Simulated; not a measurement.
**YbAg (Pnma): the equilibrium volume**

Aim: the volume at which the pressure of YbAg (Pnma) vanishes. This structure was made by substitution into a known type, so it needn't be the compound's stable form.

Method: DFT PBEsol, scalar-relativistic, plane waves, PAW.

## 1. Starting point

It takes space group Pnma (No. 62, orthorhombic). The conventional cell has a = 8.173 Å, b = 4.382 Å, c = 6.028 Å, α = 90.00°, β = 90.00°, γ = 90.00°. Yb (site symmetry m) is surrounded by 3 Ag at 2.48 to 2.50 Å. Around Ag (site symmetry m) lie 3 Yb at 2.48 to 2.50 Å.

Structure file:

```
CELL_PARAMETERS angstrom
8.17332 0.00000 0.00000
0.00000 4.38191 0.00000
0.00000 0.00000 6.02847
ATOMIC_POSITIONS crystal
Yb 0.82000 0.25000 0.12500
Yb 0.32000 0.25000 0.37500
Yb 0.18000 0.75000 0.87500
Yb 0.68000 0.75000 0.62500
Ag 0.12500 0.25000 0.69000
Ag 0.62500 0.25000 0.81000
Ag 0.87500 0.75000 0.31000
Ag 0.37500 0.75000 0.19000
```

## 2. The first run (PBEsol, 2×4×4 mesh)

Input file input.yaml:

```yaml
crystal:
  lattice:
    - [8.17331676, 0.0, 0.0]
    - [0.0, 4.38190922, 0.0]
    - [0.0, 0.0, 6.02847185]
  atoms:
    - { symbol: Yb, position: [0.82, 0.25, 0.125] }
    - { symbol: Yb, position: [0.32, 0.25, 0.375] }
    - { symbol: Yb, position: [0.18, 0.75, 0.875] }
    - { symbol: Yb, position: [0.68, 0.75, 0.625] }
    - { symbol: Ag, position: [0.125, 0.25, 0.69] }
    - { symbol: Ag, position: [0.625, 0.25, 0.81] }
    - { symbol: Ag, position: [0.875, 0.75, 0.31] }
    - { symbol: Ag, position: [0.375, 0.75, 0.19] }
basis:
  ecutwfc: 420
kpoints:
  mp_grid: { grid: [2, 4, 4] }
hamiltonian:
  xc: pbesol
scf:
  occupations: { method: gaussian, width: 0.1 }
output:
  forces: true
  stress: true
  eigenvalues: true
```

On the command line:

```
> dft run input.yaml --threads 8 --pin off --max-ram 14336MiB --backend cpu --events-out ev --progress --plain --runs-dir out
```

The program printed, shortened:

```text
Warning: RAYON_NUM_THREADS=8 ignored (pool sized by the plan → 8); use --threads N
[...]
Pseudopotentials: kind: paw
Pseudopotential: Yb, paw, valence charge 24, recommended cutoff 420 eV (normal), Yb.paw
Pseudopotential: Ag, paw, valence charge 19, recommended cutoff 420 eV (normal), Ag.paw
Functional definition: PBEsol
[...]
Crystal: 8 atoms, lattice volume = 215.908 Å³
Basis set: ecut = 420 eV, 4229 PW (Γ), exchange–correlation on 120×60×90 points (8 copies of the dense FFT grid, shifted against one another)
Bands: 104, of which v1, the nominal top of the filled ones, is band 86 counted from 1 (85 counted from 0)
Symmetry: 8 space group operations
Space group: Pnma (ITA 62), of the structure as read, at distance tolerance 6.0e-5 Å
k-points: 18 of 32
[...]
SCF iter   1: F=—  HF=-84787.652470 eV  |F-HF|=—  |Δ(HF+E_count)|=         —  Δρ=7.03e-3  dr2=1.08e-1  ethr=1.77e-3  ⟨swp⟩=6.0  Hψ=7724  notcnv=0  defer=36
[...]
SCF iter  10: F=-84787.612048 eV  HF=-84787.612048 eV  |F-HF|=1.62e-8  |Δ(HF+E_count)|=   3.17e-9  Δρ=3.80e-6  dr2=2.58e-8  ethr=5.81e-11  ⟨swp⟩=10.8  Hψ=9965  notcnv=0
[...]
SCF converged after 10 iterations
Free energy (F): -84787.612048 eV
[...]
E sigma→0 (E₀):  -84787.588033 eV
Entropy (-TS):   -0.048031 eV (-6.004 meV/atom)
Fermi energy:    12.212736 eV
[...]
--- Forces (eV/Å), atoms counted from 1 ---
  atom   1  Yb     0.67861927     0.00000000    -0.19472596
  atom   2  Yb     0.67861927     0.00000000     0.19472596
  atom   3  Yb    -0.67861927     0.00000000     0.19472596
  atom   4  Yb    -0.67861927     0.00000000    -0.19472596
  atom   5  Ag    -3.43699084     0.00000000    -0.28858101
  atom   6  Ag    -3.43699084     0.00000000     0.28858101
  atom   7  Ag     3.43699084     0.00000000     0.28858101
  atom   8  Ag     3.43699084     0.00000000    -0.28858101
[...]
--- Stress (GPa, compression-positive) ---
        2.371153       0.000000       0.000000
        0.000000      26.219043       0.000000
        0.000000       0.000000      13.717111
  P = ⅓ Tr σ = 14.1024 GPa (141.024 kbar)
--- Band table (eV; the first three rows and the last of 18) ---
[...]
```

Run time: 4.4 s. Hardware: 8 threads of Arm Neoverse V1, shared host; peak memory 1.2 GiB.

This gives: volume 26.989 Å³/atom, pressure 14.10 GPa, no gap.

## 3. Relaxing cell and atoms (PBEsol, 4×4×4 mesh)

input.yaml, as its differences from that of step 2:

```diff
@@ -17,3 +17,3 @@
 kpoints:
-  mp_grid: { grid: [2, 4, 4] }
+  mp_grid: { grid: [4, 4, 4] }
 hamiltonian:
@@ -26 +26,6 @@
   eigenvalues: true
+relax:
+  adjacent_minimum: "off"
+  f_tol: 0.05
+  max_steps: 80
+  cell: { stress_tol: 0.5 }
```

On the command line:

```
> dft run input.yaml --threads 8 --pin off --max-ram 14336MiB --backend cpu --events-out ev --progress --plain --runs-dir out
```

The program printed:

```text
Warning: RAYON_NUM_THREADS=8 ignored (pool sized by the plan → 8); use --threads N
Engine: dft, aarch64-unknown-linux-gnu
[... 4 set-up lines as earlier in the session ...]
  exchange = pbesol_x
  correlation = pbesol_c
Crystal: 8 atoms, lattice volume = 215.908 Å³
Basis set: ecut = 420 eV, 4229 PW (Γ), exchange–correlation on 120×60×90 points (8 copies of the dense FFT grid, shifted against one another)
Bands: 104, of which v1, the nominal top of the filled ones, is band 86 counted from 1 (85 counted from 0)
[... 2 set-up lines as earlier in the session ...]
k-points: 27 of 64
Non-local potential: Yb, projectors of the file, l = 0: 3, l = 1: 2, l = 2: 2, l = 3: 3
Non-local potential: Ag, projectors of the file, l = 0: 3, l = 1: 2, l = 2: 2, l = 3: 1
PAW form: soft (Blöchl's): semilocal exchange-correlation on the pseudo side does not see the compensation charge
PAW frozen core: Yb, regenerated for the run's functional, and the local potential with it (the file was generated under x = pbe(κ = 0.804, μ = 0.2195149727645171), c = pbe(β = 0.06672455060314922))
PAW frozen core: Ag, regenerated for the run's functional, and the local potential with it (the file was generated under x = pbe(κ = 0.804, μ = 0.2195149727645171), c = pbe(β = 0.06672455060314922))
PAW one-centre angular grid: Yb, 590 points (default); XC on 64 Gauss nodes
PAW one-centre angular grid: Ag, 590 points (default); XC on 64 Gauss nodes
Initial density: superposition of atomic densities (neutral atoms: chi_scale 0, normalization atom), corrected by the library's trained network
Initial wavefunctions: pseudopotential atomic-orbital guess
Functional: x = pbesol(κ = 0.804, μ = 0.12345679012345678), c = pbesol(β = 0.046)
SCF iter   1: F=—  HF=-84787.640982 eV  |F-HF|=—  |Δ(HF+E_count)|=         —  Δρ=7.73e-3  dr2=1.25e-1  ethr=1.77e-3  ⟨swp⟩=6.0  Hψ=11610  notcnv=0  defer=52
preconditioner: auto → Kerker (q_TF=auto, 2.627 Å⁻¹)  [metal: Δε(μ)=0.013 eV  Ē_g=9.267 eV  σ=0.100 eV  W_gap=0.07  n_scr=64 (ndim 8)  ℏωp=29.0 eV  f_vac=0.000  D(μ)=11.66/eV (n_scr^D=108)]
SCF iter   2: F=—  HF=-84787.606501 eV  |F-HF|=—  |Δ(HF+E_count)|=   3.45e-2  Δρ=3.16e-3  dr2=2.71e-2  ethr=7.30e-5  ⟨swp⟩=2.0  Hψ=5675  notcnv=0  defer=60
SCF iter   3: F=—  HF=-84787.601240 eV  |F-HF|=—  |Δ(HF+E_count)|=   5.26e-3  Δρ=1.46e-3  dr2=6.83e-3  ethr=1.57e-5  ⟨swp⟩=2.0  Hψ=3217  notcnv=0  defer=60
SCF iter   4: F=—  HF=-84787.600236 eV  |F-HF|=—  |Δ(HF+E_count)|=   1.00e-3  Δρ=4.82e-4  dr2=6.53e-4  ethr=3.97e-6  ⟨swp⟩=2.3  Hψ=3968  notcnv=0  defer=60
SCF iter   5: F=—  HF=-84787.600214 eV  |F-HF|=—  |Δ(HF+E_count)|=   2.17e-5  Δρ=2.01e-4  dr2=1.06e-4  ethr=3.80e-7  ⟨swp⟩=2.0  Hψ=4460  notcnv=0  defer=60
SCF iter   6: F=—  HF=-84787.600161 eV  |F-HF|=—  |Δ(HF+E_count)|=   5.30e-5  Δρ=8.30e-5  dr2=3.11e-5  ethr=6.19e-8  ⟨swp⟩=2.0  Hψ=4407  notcnv=0  defer=60
SCF iter   7: F=—  HF=-84787.600041 eV  |F-HF|=—  |Δ(HF+E_count)|=   1.20e-4  Δρ=3.10e-5  dr2=2.47e-6  ethr=1.81e-8  ⟨swp⟩=2.0  Hψ=4573  notcnv=0  defer=60
SCF iter   8: F=—  HF=-84787.600040 eV  |F-HF|=—  |Δ(HF+E_count)|=   6.95e-7  Δρ=2.39e-5  dr2=1.07e-6  ethr=1.44e-9  ⟨swp⟩=2.1  Hψ=4659  notcnv=0  defer=60
SCF iter   9: F=—  HF=-84787.600040 eV  |F-HF|=—  |Δ(HF+E_count)|=   3.45e-7  Δρ=6.32e-6  dr2=1.32e-7  ethr=6.21e-10  ⟨swp⟩=2.0  Hψ=4516  notcnv=0  defer=60
SCF iter  10: F=-84787.600040 eV  HF=-84787.600040 eV  |F-HF|=1.86e-8  |Δ(HF+E_count)|=   1.78e-8  Δρ=3.78e-6  dr2=3.04e-8  ethr=5.81e-11  ⟨swp⟩=10.8  Hψ=14794  notcnv=0
SCF 1 converged in 10 iterations: F = -84787.600040 eV  dr2 = 3.04e-8
relax step   1: F+E_penalty+E_count = -84787.60003977 eV  Δ(F+E_penalty+E_count) = +0.000e0 eV  max|allowed force component| = 3.421e0 eV/Å  Δτ_max = 0.0000 Å  P = +14.057 GPa  Ω = 215.908 Å³  (10 SCF iters, dr2 threshold 1.00e-7 eV, accepted)
[... from here on, the SCF cycles and remarks between the steps are left out ...]
relax step   2: F+E_penalty+E_count = -84791.27301090 eV  Δ(F+E_penalty+E_count) = -3.673e0 eV  max|allowed force component| = 2.339e0 eV/Å  Δτ_max = 0.1925 Å  P = +4.734 GPa  Ω = 230.287 Å³  energy of the carried Pulay correction = -4.278e-3 eV  (10 SCF iters, dr2 threshold 8.00e-7 eV, accepted)
relax step   3: F+E_penalty+E_count = -84793.11653325 eV  Δ(F+E_penalty+E_count) = -1.844e0 eV  max|allowed force component| = 1.886e0 eV/Å  Δτ_max = 0.1949 Å  P = +1.109 GPa  Ω = 231.414 Å³  energy of the carried Pulay correction = -4.602e-3 eV  (9 SCF iters, dr2 threshold 8.00e-7 eV, accepted)
relax step   4: F+E_penalty+E_count = -84794.55471555 eV  Δ(F+E_penalty+E_count) = -1.438e0 eV  max|allowed force component| = 1.511e0 eV/Å  Δτ_max = 0.1976 Å  P = -1.104 GPa  Ω = 227.850 Å³  energy of the carried Pulay correction = -3.572e-3 eV  (9 SCF iters, dr2 threshold 8.00e-7 eV, accepted)
relax step   5: F+E_penalty+E_count = -84795.76763263 eV  Δ(F+E_penalty+E_count) = -1.213e0 eV  max|allowed force component| = 1.194e0 eV/Å  Δτ_max = 0.1961 Å  P = -2.066 GPa  Ω = 220.091 Å³  energy of the carried Pulay correction = -1.274e-3 eV  (9 SCF iters, dr2 threshold 8.00e-7 eV, accepted)
relax step   6: F+E_penalty+E_count = -84796.89265468 eV  Δ(F+E_penalty+E_count) = -1.125e0 eV  max|allowed force component| = 8.712e-1 eV/Å  Δτ_max = 0.2000 Å  P = -1.486 GPa  Ω = 206.031 Å³  energy of the carried Pulay correction = +3.107e-3 eV  (9 SCF iters, dr2 threshold 8.00e-7 eV, accepted)
relax step   7: F+E_penalty+E_count = -84797.43783994 eV  Δ(F+E_penalty+E_count) = -5.452e-1 eV  max|allowed force component| = 4.974e-1 eV/Å  Δτ_max = 0.2000 Å  P = -0.269 GPa  Ω = 198.004 Å³  energy of the carried Pulay correction = +5.743e-3 eV  (9 SCF iters, dr2 threshold 8.00e-7 eV, accepted)
relax step   8: F+E_penalty+E_count = -84797.61981485 eV  Δ(F+E_penalty+E_count) = -1.820e-1 eV  max|allowed force component| = 9.257e-2 eV/Å  Δτ_max = 0.2000 Å  P = +0.157 GPa  Ω = 193.806 Å³  energy of the carried Pulay correction = +7.162e-3 eV  (9 SCF iters, dr2 threshold 8.00e-7 eV, accepted)
relax step   9: F+E_penalty+E_count = -84797.62830602 eV  Δ(F+E_penalty+E_count) = -8.491e-3 eV  max|allowed force component| = 1.212e-2 eV/Å  Δτ_max = 0.0444 Å  P = +0.030 GPa  Ω = 194.618 Å³  energy of the carried Pulay correction = +6.885e-3 eV  (7 SCF iters, dr2 threshold 5.36e-7 eV, accepted)
relax step  10: F+E_penalty+E_count = -84797.62425260 eV  Δ(F+E_penalty+E_count) = +4.053e-3 eV  max|allowed force component| = 1.203e-2 eV/Å  Δτ_max = 0.0000 Å  P = +0.004 GPa  Ω = 194.618 Å³  stress off target by 8.30e-2 GPa  SCF on the basis re-selected at this cell (its energy is not comparable with the rows above)  (6 SCF iters)
basis re-selected at this cell: Δ(F+E_penalty+E_count) = +4.053e-3 eV, ΔP = -0.026 GPa vs the last step (what re-selecting the basis moved, of the pressure what is left beyond the Pulay correction that the steps carried, after the strain that the cell walked since its last selection, with what the two solves' SCF thresholds leave and, on support functions, any second-order correction that the steps lacked; it is no measure of the basis error at this ecutwfc). The dense FFT grid was sized anew with the basis: this SCF ran on 50×32×40 points, the steps before it on 60×30×45, so part of this shift can come from that change (see relax.cell in the input reference). This SCF's stress stands 8.30e-2 GPa from its target on what of the cell is left free (relax.cell.stress_tol is 5.00e-1 GPa) and its largest allowed force component is 1.20e-2 eV/Å (relax.f_tol is 5.00e-2 eV/Å): within both
SCF converged after 6 iterations
Free energy (F): -84797.624253 eV
Harris-Foulkes:  -84797.624253 eV  (|F-HF|=4.07e-10)
Internal energy: -84797.596598 eV  (E = F + TS)
E sigma→0 (E₀):  -84797.610425 eV
Entropy (-TS):   -0.027655 eV (-3.457 meV/atom)
Fermi energy:    14.018965 eV
--- Per-component energies (eV) ---
  E_band       = -907.788453
  E_kinetic    = 3537.478611
  E_local      = -33540.564254  (includes V_loc(G=0)·N_el)
  E_nonlocal   = 2532.598075
  E_hartree    = 14746.506268
  E_xc         = -1388.156775
  E_vxc        = -1755.321529  (∫ρ·V_xc dr)
  E_paw        = -44276.592097  (= ΣΔE_a)
  E_vpaw       = -1174.992317  (= ΣTr[D̂ρ^β])
  E_aug_tail   = 0.001163  (compensation charges beyond the density's cutoff)
  E_ewald      = -26414.675322
  E_core_change = 5.807732  (= ΣΔE_core)
  E_smearing   = -0.027655  (= −TS)
  E_closure    = -0.000000  (closes the sum)
  Σ components = -84797.624253   (vs F -84797.624253, Δ=0.00e0)
--- Forces (eV/Å), atoms counted from 1 ---
  atom   1  Yb     0.01202521     0.00000000    -0.00502770
  atom   2  Yb     0.01202521     0.00000000     0.00502770
  atom   3  Yb    -0.01202521    -0.00000000     0.00502770
  atom   4  Yb    -0.01202521    -0.00000000    -0.00502770
  atom   5  Ag    -0.00164273     0.00000000    -0.00404339
  atom   6  Ag    -0.00164273    -0.00000000     0.00404339
  atom   7  Ag     0.00164273    -0.00000000     0.00404339
  atom   8  Ag     0.00164273     0.00000000    -0.00404339
  max |Σ_I F_I| component: 1.73e-18 eV/Å
--- Stress (GPa, compression-positive) ---
       -0.009429      -0.000000      -0.000000
       -0.000000       0.083003       0.000000
       -0.000000       0.000000      -0.062825
  P = ⅓ Tr σ = 0.0036 GPa (0.036 kbar)
--- Band table (eV; the first three rows and the last of 27) ---
  k-point 0: bands = ["-78.5398", "-78.5397", "-78.5332", "-78.5332", "-42.0426", "-42.0425", "-42.0385", "-42.0383", "-42.0209", "-42.0192", "-42.0149", "-42.0148", "-42.0121", "-42.0107", "-41.9789", "-41.9788", "-37.4219", "-37.4146", "-37.4119", "-37.4117", "-9.9036", "-9.8648", "-9.8543", "-9.8263", "-9.8226", "-9.7807", "-9.7801", "-9.7395", "-9.7191", "-9.7189", "-9.7093", "-9.7087", "7.3932", "8.2039", "8.3155", "8.4274", "8.4297", "8.4667", "8.5464", "8.5777", "8.6415", "8.7879", "8.8442", "8.9986", "9.0442", "9.2154", "9.3493", "9.3657", "9.3893", "9.4571", "9.4806", "9.5490", "9.5925", "10.8530", "11.1609", "12.0309", "13.2680", "13.3972", "13.5669", "13.6582", "13.6815", "13.6821", "13.6897", "13.6956", "13.7051", "13.7062", "13.7134", "13.7172", "13.7220", "13.7242", "13.7278", "13.7281", "13.7290", "13.7313", "13.7386", "13.7430", "13.7481", "13.7487", "13.7506", "13.7572", "13.7624", "13.7628", "13.7667", "13.7691", "13.7732", "14.2533", "14.2644", "14.3800", "15.0926", "15.1010", "15.7148", "16.1377", "16.4167", "16.6053", "16.8015", "17.2063", "17.5793", "17.9000", "18.0166", "18.3437", "18.9221", "19.0168", "19.7498", "20.0124"]
[... 3 lines left out ...]
--- Relaxed structure (9 steps of the walk, 9 accepted, 1 SCFs on fresh bases) ---
  F+E_penalty+E_count = -84797.62425260 eV   max|allowed force component| = 1.203e-2 eV/Å   (the final SCF, on the basis selected at the relaxed cell)
  cell:  # Å, volume = 194.6183 Å³
    - [7.26198525449111, 0.0, 0.0]
    - [0.0, 4.625347235551737, 0.0]
    - [0.0, 0.0, 5.794072293040045]
  atoms:
    - { symbol: Yb, position: [0.8203878252632838, 0.25, 0.13828093464091765] }
    - { symbol: Yb, position: [0.32038782526328397, 0.25, 0.3617190653590823] }
    - { symbol: Yb, position: [0.17961217473671598, 0.75, 0.8617190653590828] }
    - { symbol: Yb, position: [0.6796121747367161, 0.75, 0.6382809346409178] }
    - { symbol: Ag, position: [-0.03721361583670638, 0.25, 0.6377118207262347] }
    - { symbol: Ag, position: [0.4627863841632935, 0.25, 0.8622881792737658] }
    - { symbol: Ag, position: [1.0372136158367062, 0.75, 0.36228817927376555] }
    - { symbol: Ag, position: [0.5372136158367063, 0.75, 0.1377118207262345] }
```

It took 88 s on 8 threads of Arm Neoverse V1, shared host; peak memory 1.4 GiB.

The steps of the relaxation:

| step | energy from step 1 (meV/atom) | largest force component (eV/Å) | pressure (GPa) | volume (Å³/atom) |
| --- | --- | --- | --- | --- |
| 1 | 0.0 | 3.421 | 14.06 | 26.989 |
| 2 | -459.1 | 2.339 | 4.73 | 28.786 |
| 3 | -689.6 | 1.886 | 1.11 | 28.927 |
| 4 | -869.3 | 1.511 | -1.10 | 28.481 |
| 5 | -1020.9 | 1.194 | -2.07 | 27.511 |
| 6 | -1161.6 | 0.871 | -1.49 | 25.754 |
| 7 | -1229.7 | 0.497 | -0.27 | 24.750 |
| 8 | -1252.5 | 0.093 | 0.16 | 24.226 |
| 9 | -1253.5 | 0.012 | 0.03 | 24.327 |
| 10 | -1253.0 | 0.012 | 0.00 | 24.327 |

Step 1 is the start. Step 10 repeats the geometry before it on a plane-wave basis chosen anew for the final cell, which shifts the energy by +0.5 meV/atom.

Read off: volume 24.327 Å³/atom, pressure 0.00 GPa, a metal on this mesh.

## 4. Relaxing cell and atoms

Input file input.yaml:

```yaml
crystal:
  lattice:
    - [7.2619852545, 0.0, 0.0]
    - [0.0, 4.6253472356, 0.0]
    - [0.0, 0.0, 5.794072293]
  atoms:
    - { symbol: Yb, position: [0.8203878253, 0.25, 0.1382809346] }
    - { symbol: Yb, position: [0.3203878253, 0.25, 0.3617190654] }
    - { symbol: Yb, position: [0.1796121747, 0.75, 0.8617190654] }
    - { symbol: Yb, position: [0.6796121747, 0.75, 0.6382809346] }
    - { symbol: Ag, position: [-0.0372136158, 0.25, 0.6377118207] }
    - { symbol: Ag, position: [0.4627863842, 0.25, 0.8622881793] }
    - { symbol: Ag, position: [1.0372136158, 0.75, 0.3622881793] }
    - { symbol: Ag, position: [0.5372136158, 0.75, 0.1377118207] }
basis:
  ecutwfc: 420
kpoints:
  mp_grid: { grid: [4, 8, 6] }
hamiltonian:
  xc: pbesol
scf:
  occupations: { method: gaussian, width: 0.05 }
output:
  forces: true
  stress: true
  eigenvalues: true
  write_density: true
  write_potential: true
  elf: true
  volumetric_format: npy
relax:
  adjacent_minimum: "off"
  f_tol: 0.005
  max_steps: 80
  cell: { stress_tol: 0.05 }
```

On the command line:

```
> dft run input.yaml --threads 8 --pin off --max-ram 14336MiB --backend cpu --events-out ev --progress --plain --runs-dir out
```

The program printed, shortened:

```text
Warning: RAYON_NUM_THREADS=8 ignored (pool sized by the plan → 8); use --threads N
[...]
[... 4 set-up lines as earlier in the session ...]
[...]
Crystal: 8 atoms, lattice volume = 194.618 Å³
Basis set: ecut = 420 eV, 3809 PW (Γ), exchange–correlation on 100×64×80 points (8 copies of the dense FFT grid, shifted against one another)
Bands: 104, of which v1, the nominal top of the filled ones, is band 86 counted from 1 (85 counted from 0)
[... 1 set-up line as earlier in the session ...]
Space group: Pnma (ITA 62), of the structure as read, at distance tolerance 5.8e-5 Å
k-points: 60 of 192
[...]
--- Relaxed structure (4 steps of the walk, 4 accepted, 1 SCFs on fresh bases) ---
  F+E_penalty+E_count = -84797.53995804 eV   max|allowed force component| = 4.025e-3 eV/Å   (the final SCF, on the basis selected at the relaxed cell)
  cell:  # Å, volume = 194.5023 Å³
    - [7.284304608867567, 6.154245603736661e-33, 1.9307437188193442e-33]
    - [3.9197990484499704e-33, 4.575647781878914, -9.195329479205103e-19]
    - [1.5404697605469292e-33, -1.1518790059781762e-18, 5.835579314694699]
  atoms:
    - { symbol: Yb, position: [0.8216340774618841, 0.25, 0.13643141204108028] }
    - { symbol: Yb, position: [0.32163407746188416, 0.25, 0.3635685879589198] }
    - { symbol: Yb, position: [0.17836592253811573, 0.75, 0.8635685879589197] }
    - { symbol: Yb, position: [0.6783659225381158, 0.75, 0.6364314120410802] }
    - { symbol: Ag, position: [-0.03812757707379113, 0.25, 0.6372379392706227] }
    - { symbol: Ag, position: [0.4618724229262089, 0.25, 0.8627620607293773] }
    - { symbol: Ag, position: [1.0381275770737912, 0.75, 0.36276206072937733] }
    - { symbol: Ag, position: [0.5381275770737911, 0.75, 0.1372379392706226] }
```

Wall time 81 s (8 threads of Arm Neoverse V1, shared host); peak memory 1.6 GiB.

The steps of the relaxation:

| step | energy from step 1 (meV/atom) | largest force component (eV/Å) | pressure (GPa) | volume (Å³/atom) |
| --- | --- | --- | --- | --- |
| 1 | 0.0 | 0.019 | -0.05 | 24.327 |
| 2 | -0.4 | 0.011 | 0.03 | 24.283 |
| 3 | -0.5 | 0.008 | -0.01 | 24.318 |
| 4 | -0.5 | 0.004 | 0.03 | 24.313 |
| 5 | -0.5 | 0.004 | 0.03 | 24.313 |

Step 1 is the start. Step 5 repeats the geometry before it on a plane-wave basis chosen anew for the final cell, which leaves the energy as it was. The run keeps the 8 symmetry operations that it found, so it can't reach a distortion that breaks them.

In short: volume 24.313 Å³/atom, pressure 0.03 GPa, a metal on this mesh.

## 5. The volume search in one table

| step | level | mesh | relaxed | volume (Å³/atom) | pressure (GPa) |
| --- | --- | --- | --- | --- | --- |
| 2 | PBEsol | 2×4×4 | nothing | 26.989 | 14.10 |
| 3 | PBEsol | 4×4×4 | all | 24.327 | 0.00 |
| 4 | PBEsol | 4×8×6 | all | 24.313 | 0.03 |

The cell before and after:

| cell as typed | before | after | change |
| --- | --- | --- | --- |
| a (Å) | 8.173 | 7.284 | -10.9 % |
| b (Å) | 4.382 | 4.576 | +4.4 % |
| c (Å) | 6.028 | 5.836 | -3.2 % |
| volume (Å³/atom) | 26.989 | 24.313 | -9.9 % |
| shortest distance (Å) | 2.479 | 2.847 | +14.9 % |
| space group | Pnma | Pnma | same |

## 6. Outcome

```
         quantity                                                                      value
           volume                                                             24.313 Å³/atom
         pressure                                                                   0.03 GPa
conventional cell  a = 7.284 Å, b = 4.576 Å, c = 5.836 Å, α = 90.00°, β = 90.00°, γ = 90.00°
  gap on the mesh                                                               none (metal)
```

Over the 3 runs shown the cell moved from 26.99 to 24.31 Å³/atom, a change of -9.9 %, where the pressure is zero within 0.03 GPa. The shape changed strongly (edges by -11, +4, -3 %), so the end may no longer be the structure type named at the start. Spin polarisation wasn't allowed in this run. No U acts on the 4f shell, so its levels can lie too near the Fermi level. Spin–orbit coupling is left out, though the cell holds Yb; it splits the 4f levels.
